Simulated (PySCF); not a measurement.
# IrF₆ (-2): ligand-field states, spin distribution, part 2 of 2

PySCF 2.14.0. Atoms count from 0. Earlier steps stand in the parts before.

### Step 8. Ligand-field states: state-averaged CASSCF (basis x2c-TZVPall) in water

What the job is given:

```
{"job": {"kind": "lf", "basis": "x2c-TZVPall", "nevpt": true, "solvent": "water"}, "charge": -2, "metal": "Ir", "open_shell": "d5"}
Ir     0.000000     0.000000     0.000000
F      1.946939     0.000000     0.000000
F     -1.946939    -0.000000    -0.000000
F     -0.000000     1.946939    -0.000000
F      0.000000    -1.946939     0.000000
F     -0.000000    -0.000000     1.946939
F      0.000000     0.000000    -1.946939
```

Level: state-averaged CASSCF of the metal d shell, SC-NEVPT2 on the averaged canonical orbitals, state-interaction spin-orbit coupling.

Log:

```text
basis functions 267, electrons 133, active (5e, 5o)
stage 1: DIIS on the effective Fock matrix, level shift 0.30
cycle   1  E = -18419.1756711444  dE = -1.842e+04  max|g| = 2.637e+00
cycle   2  E = -18422.0449326884  dE = -2.869e+00  max|g| = 1.537e+00
cycle   3  E = -18423.7737355147  dE = -1.729e+00  max|g| = 7.053e-01
cycle   4  E = -18424.1001117126  dE = -3.264e-01  max|g| = 5.766e-02
cycle   5  E = -18424.1079458810  dE = -7.834e-03  max|g| = 2.938e-02
cycle   6  E = -18424.1101978356  dE = -2.252e-03  max|g| = 8.824e-03
cycle   7  E = -18424.1104533320  dE = -2.555e-04  max|g| = 5.577e-03
cycle   8  E = -18424.1104954413  dE = -4.211e-05  max|g| = 2.328e-03
cycle   9  E = -18424.1105098650  dE = -1.442e-05  max|g| = 1.675e-03
cycle  10  E = -18424.1105117484  dE = -1.883e-06  max|g| = 5.066e-04
cycle  11  E = -18424.1105122911  dE = -5.427e-07  max|g| = 3.028e-04
cycle  12  E = -18424.1105125254  dE = -2.343e-07  max|g| = 2.229e-04
cycle  13  E = -18424.1105125851  dE = -5.971e-08  max|g| = 1.294e-04
cycle  14  E = -18424.1105126101  dE = -2.499e-08  max|g| = 8.284e-05
cycle  15  E = -18424.1105126202  dE = -1.016e-08  max|g| = 4.973e-05
cycle  16  E = -18424.1105126238  dE = -3.525e-09  max|g| = 2.655e-05
cycle  17  E = -18424.1105126249  dE = -1.157e-09  max|g| = 2.133e-05
cycle  18  E = -18424.1105126254  dE = -4.875e-10  max|g| = 1.318e-05
cycle  19  E = -18424.1105126256  dE = -1.892e-10  max|g| = 8.653e-06
converged average energy = -18424.1105126256

 mult deg   label        CASSCF/cm-1   NEVPT2/cm-1
   2   3   2T2g                0.0           0.0
   4   3   4T1g            17881.1       21695.4
   4   3   4T2g            23789.6       26016.9
   2   3   2T1g            27646.8       30545.7
   2   1   2A2g            28139.3       31249.3
   2   3   2T2g            30323.3       33035.2
   2   2   2Eg             32140.0       34442.6
   6   1   6A1g            25954.4       35740.9
   2   3   2T1g            37456.0       38352.2
   2   3   2T2g            38617.1       38492.8
   2   1   2A1g            42259.2       41708.5
   2   2   2Eg             48307.8       49104.4
   4   1   4A1g            46079.7       52998.6
   4   2   4Eg             47354.8       53896.1
   4   3   4T2g            49837.3       56237.1
   4   2   4Eg             51956.9       56828.0
   2   1   2A1g            56033.0       61768.2
   4   1   4A2g            61682.4       63038.6
   2   3   2T2g            58395.1       63471.4
   4   3   4T1g            59851.4       64540.3
   2   2   2Eg             60586.2       64800.1
   2   3   2T2g            63131.5       67146.5
   2   3   2T1g            63348.3       67235.6
   2   1   2A2g            65249.5       68047.0
   2   3   2T1g            65599.5       68146.6
   2   1   2A1g            67739.0       69624.7
   2   2   2Eg             68352.3       70035.3
   2   3   2T1g            71825.5       74726.5
   2   3   2T2g            75172.4       76458.9
   2   2   2Eg             77635.0       76849.6
   2   3   2T1g            87757.8       86768.5
   2   3   2T2g            91013.1       89932.4
   4   3   4T1g            82742.1       90232.3
   4   3   4T2g            88909.1       94672.5
   2   3   2T1g            93125.4       97796.7
   2   1   2A2g            92775.9       99403.5
   2   3   2T2g            98465.0      100959.4
   2   2   2Eg             97991.5      102865.2
   2   3   2T2g           102881.2      106247.3
   2   3   2T1g           107706.0      108512.8
   2   1   2A1g           108306.5      110113.2
   2   2   2Eg            121594.2      120196.0
   2   3   2T2g           132676.6      137347.5

spin-orbit levels / cm-1
      0.00  x2  2T2g 0.90 4T1g 0.07
   7706.58  x4  2T2g 0.92 4T1g 0.05
  24080.70  x4  4T1g 0.66 4T2g 0.16 6A1g 0.07
  26779.05  x2  4T1g 0.76 6A1g 0.10 2T2g 0.06
  27943.51  x4  4T1g 0.79 4T2g 0.14
  29169.27  x2  4T1g 0.82 4T2g 0.14
  31993.99  x2  4T2g 0.79 4T1g 0.14
  32422.07  x4  4T2g 0.56 4T1g 0.19 2T1g 0.12
  32540.24  x2  4T2g 0.70 2A2g 0.15 2T2g 0.05
  32551.57  x4  4T2g 0.72 2T2g 0.14 4T1g 0.07
  34909.54  x4  2T1g 0.65 4T2g 0.19 2Eg 0.08
  37179.23  x2  2T2g 0.47 2A2g 0.41 2T2g 0.05
  38121.18  x2  2T1g 0.75 2T1g 0.15 2A1g 0.04
  40531.76  x2  2T2g 0.36 2A2g 0.34 4T2g 0.22
  40814.84  x4  2T2g 0.49 2T2g 0.26 2T1g 0.06
  41919.56  x4  2Eg 0.60 2T2g 0.18 6A1g 0.06
  42891.95  x4  2T1g 0.23 2T2g 0.21 2T2g 0.18
  44203.27  x2  6A1g 0.84 4T1g 0.10 4T1g 0.03
  44355.59  x4  6A1g 0.76 4T1g 0.13 2Eg 0.04
  45770.85  x2  2T1g 0.69 2T1g 0.17 2A1g 0.05
```

It took 40 s on 1 thread of Arm Neoverse V2, shared host; peak memory 1.2 GiB.

Warnings kept with the result: strongly covalent, metal-shell active space is small for this complex.

Key values:

```tsv
quantity	value
spin-orbit constant ζ	4082 cm⁻¹
```

Powder susceptibility:

```tsv
T (K)	χT (cm³ K/mol)	μ(eff)
2	0.386	1.76
20	0.388	1.76
100	0.402	1.79
300	0.434	1.86
```

### Step 9. Ligand-field states: state-averaged CASSCF (avg hs) in water

The job, as its differences from that of step 8:

```diff
@@ -1,2 +1,2 @@
-{"job": {"kind": "lf", "basis": "x2c-TZVPall", "nevpt": true, "solvent": "water"}, "charge": -2, "metal": "Ir", "open_shell": "d5"}
+{"job": {"kind": "lf", "basis": {"metal": "x2c-TZVPall", "ligand": "x2c-SVPall"}, "nevpt": true, "solvent": "water", "avg": "hs"}, "charge": -2, "metal": "Ir", "open_shell": "d5"}
 Ir     0.000000     0.000000     0.000000
```

With the program's defaults for keys left out, this is: state-averaged CASSCF of the metal d shell, SC-NEVPT2 on the averaged canonical orbitals, state-interaction spin-orbit coupling.

Log:

```text
basis functions 165, electrons 133, active (5e, 5o)
stage 1: DIIS on the effective Fock matrix, level shift 0.30
cycle   1  E = -18418.8161732713  dE = -1.842e+04  max|g| = 2.971e+00
cycle   2  E = -18421.5986139333  dE = -2.782e+00  max|g| = 1.572e+00
cycle   3  E = -18423.2999538973  dE = -1.701e+00  max|g| = 6.161e-01
cycle   4  E = -18423.5083232424  dE = -2.084e-01  max|g| = 9.099e-02
cycle   5  E = -18423.5235290666  dE = -1.521e-02  max|g| = 2.444e-02
cycle   6  E = -18423.5253536241  dE = -1.825e-03  max|g| = 2.251e-02
cycle   7  E = -18423.5256392217  dE = -2.856e-04  max|g| = 7.951e-03
cycle   8  E = -18423.5257854088  dE = -1.462e-04  max|g| = 4.512e-03
cycle   9  E = -18423.5258292876  dE = -4.388e-05  max|g| = 1.929e-03
cycle  10  E = -18423.5258329160  dE = -3.628e-06  max|g| = 1.814e-03
cycle  11  E = -18423.5258356536  dE = -2.738e-06  max|g| = 1.401e-03
...
cycle  30  E = -18423.5258388768  dE = -1.022e-09  max|g| = 4.392e-05
cycle  31  E = -18423.5258388775  dE = -7.421e-10  max|g| = 3.696e-05
cycle  32  E = -18423.5258388780  dE = -5.421e-10  max|g| = 3.219e-05
cycle  33  E = -18423.5258388784  dE = -3.965e-10  max|g| = 2.770e-05
cycle  34  E = -18423.5258388787  dE = -2.983e-10  max|g| = 2.372e-05
cycle  35  E = -18423.5258388790  dE = -2.365e-10  max|g| = 2.042e-05
cycle  36  E = -18423.5258388791  dE = -1.528e-10  max|g| = 1.758e-05
cycle  37  E = -18423.5258388793  dE = -1.346e-10  max|g| = 1.498e-05
cycle  38  E = -18423.5258388793  dE = -8.004e-11  max|g| = 1.283e-05
cycle  39  E = -18423.5258388794  dE = -5.821e-11  max|g| = 1.115e-05
cycle  40  E = -18423.5258388794  dE = -5.457e-11  max|g| = 9.613e-06
converged average energy = -18423.5258388794

 mult deg   label        CASSCF/cm-1   NEVPT2/cm-1
   2   3   2T2g                0.0           0.0
   4   3   4T1g            17553.5       22530.1
   4   3   4T2g            23522.8       27203.1
   2   3   2T1g            27979.9       31741.3
   2   1   2A2g            28512.0       32439.6
   2   3   2T2g            30837.8       34339.6
   2   2   2Eg             32687.1       35802.5
   6   1   6A1g            24657.7       36958.8
   2   3   2T1g            38162.5       40034.9
   2   3   2T2g            39472.3       40234.8
   2   1   2A1g            42930.6       43641.2
   2   2   2Eg             49319.2       51281.9
   4   1   4A1g            46231.1       54917.8
   4   2   4Eg             47384.6       55906.2
   4   3   4T2g            50088.4       58293.6
   4   2   4Eg             52355.0       59169.5
   2   1   2A1g            56798.8       64050.0
   2   3   2T2g            59179.9       65920.8
   4   1   4A2g            62095.0       66047.4
   4   3   4T1g            60817.7       66928.1
   2   2   2Eg             61639.3       67307.3
   2   3   2T2g            64346.5       69712.9
   2   3   2T1g            64507.9       69913.5
   2   1   2A2g            66388.0       70911.4
   2   3   2T1g            66550.7       71034.1
   2   1   2A1g            69191.9       72512.8
   2   2   2Eg             69908.8       72947.5
   2   3   2T1g            73590.5       77621.2
   2   3   2T2g            76774.3       79716.3
   2   2   2Eg             79355.6       80332.7
   2   3   2T1g            89407.4       90948.8
   4   3   4T1g            83792.0       93611.3
   2   3   2T2g            92954.4       94120.9
   4   3   4T2g            90051.1       98403.1
   2   3   2T1g            94903.3      101472.0
   2   1   2A2g            94490.0      103061.5
   2   3   2T2g           100717.8      104862.4
   2   2   2Eg            100000.2      106733.3
   2   3   2T2g           105026.2      110536.4
   2   3   2T1g           110477.6      112752.2
   2   1   2A1g           110519.9      114682.3
   2   2   2Eg            125036.1      125022.6
   2   3   2T2g           135806.8      142322.8

spin-orbit levels / cm-1
      0.00  x2  2T2g 0.90 4T1g 0.07
   8018.58  x4  2T2g 0.92 4T1g 0.05
  25043.58  x4  4T1g 0.67 4T2g 0.15 6A1g 0.07
  27809.28  x2  4T1g 0.76 6A1g 0.10 2T2g 0.06
  29044.64  x4  4T1g 0.80 4T2g 0.13
  30311.35  x2  4T1g 0.84 4T2g 0.12
  33396.61  x2  4T2g 0.81 4T1g 0.12
  33782.37  x4  4T2g 0.54 4T1g 0.17 2T1g 0.13
  33894.00  x2  4T2g 0.69 2A2g 0.16 2T2g 0.05
  33928.21  x4  4T2g 0.73 2T2g 0.12 4T1g 0.08
  36320.59  x4  2T1g 0.64 4T2g 0.20 2Eg 0.08
  38622.92  x2  2T2g 0.47 2A2g 0.41 2T2g 0.05
  39663.24  x2  2T1g 0.76 2T1g 0.14 2A1g 0.04
  42153.65  x2  2T2g 0.36 2A2g 0.34 4T2g 0.22
  42521.97  x4  2T2g 0.51 2T2g 0.22 4T2g 0.07
  43578.18  x4  2Eg 0.61 2T2g 0.18 6A1g 0.06
  44632.97  x4  2T1g 0.24 2T2g 0.21 2T2g 0.20
  45763.28  x2  6A1g 0.84 4T1g 0.10 4T1g 0.03
  45928.90  x4  6A1g 0.75 4T1g 0.13 2Eg 0.05
  47676.42  x2  2T1g 0.69 2T1g 0.17 2A1g 0.06
```

Run time: 24 s. Hardware: 1 thread of Arm Neoverse V2, shared host; peak memory 0.73 GiB.

Warnings kept with the result: strongly covalent, metal-shell active space is small for this complex.

Key values:

```tsv
quantity	value
spin-orbit constant ζ	4236 cm⁻¹
```

Powder susceptibility:

```tsv
T (K)	χT (cm³ K/mol)	μ(eff)
2	0.403	1.80
20	0.406	1.80
100	0.419	1.83
300	0.453	1.90
```

### Step 10. The runs side by side

From the NEVPT2 states (cm⁻¹; the spread is that of the fitted one-electron ligand-field levels):

```tsv
step	setting	ground state	next state	orbital spread	Racah B	ζ	μ(eff), 300 K
3	as given	2T2g	4T1g at 22654	33757	682	4090	1.87
8	basis x2c-TZVPall	2T2g	4T1g at 21695	32723	666	4082	1.86
9	avg hs	2T2g	4T1g at 22530	33799	714	4236	1.90
```

### Step 11. What came out

The summary covers parts 1 to 2.

```
                                                         quantity                 value
                             rotational constants (main isotopes)  1.77, 1.75, 1.75 GHz
   spin-orbit constant ζ (step 3, state-averaged CASSCF in water)             4090 cm⁻¹
ground multiplicity, μ(eff) at 300 K (step 3, 6 donors at 1.95 Å)            2, 1.87 μB
ground multiplicity, μ(eff) at 300 K (step 8, 6 donors at 1.95 Å)            2, 1.86 μB
ground multiplicity, μ(eff) at 300 K (step 9, 6 donors at 1.95 Å)            2, 1.90 μB
```

In words: Over 4 steps the energy fell by 0.066 eV; of the close pairs, Ir0–F5 changed most, 1.900 to 1.950 Å. The next job takes another geometry, as its input shows. In step 3, χT goes from 0.39 at 2 K to 0.44 cm³ K/mol at 300 K, as higher levels fill or mix in. The bonding is strongly covalent, and an active space of the metal's shell alone is small for it, so these values are rough.
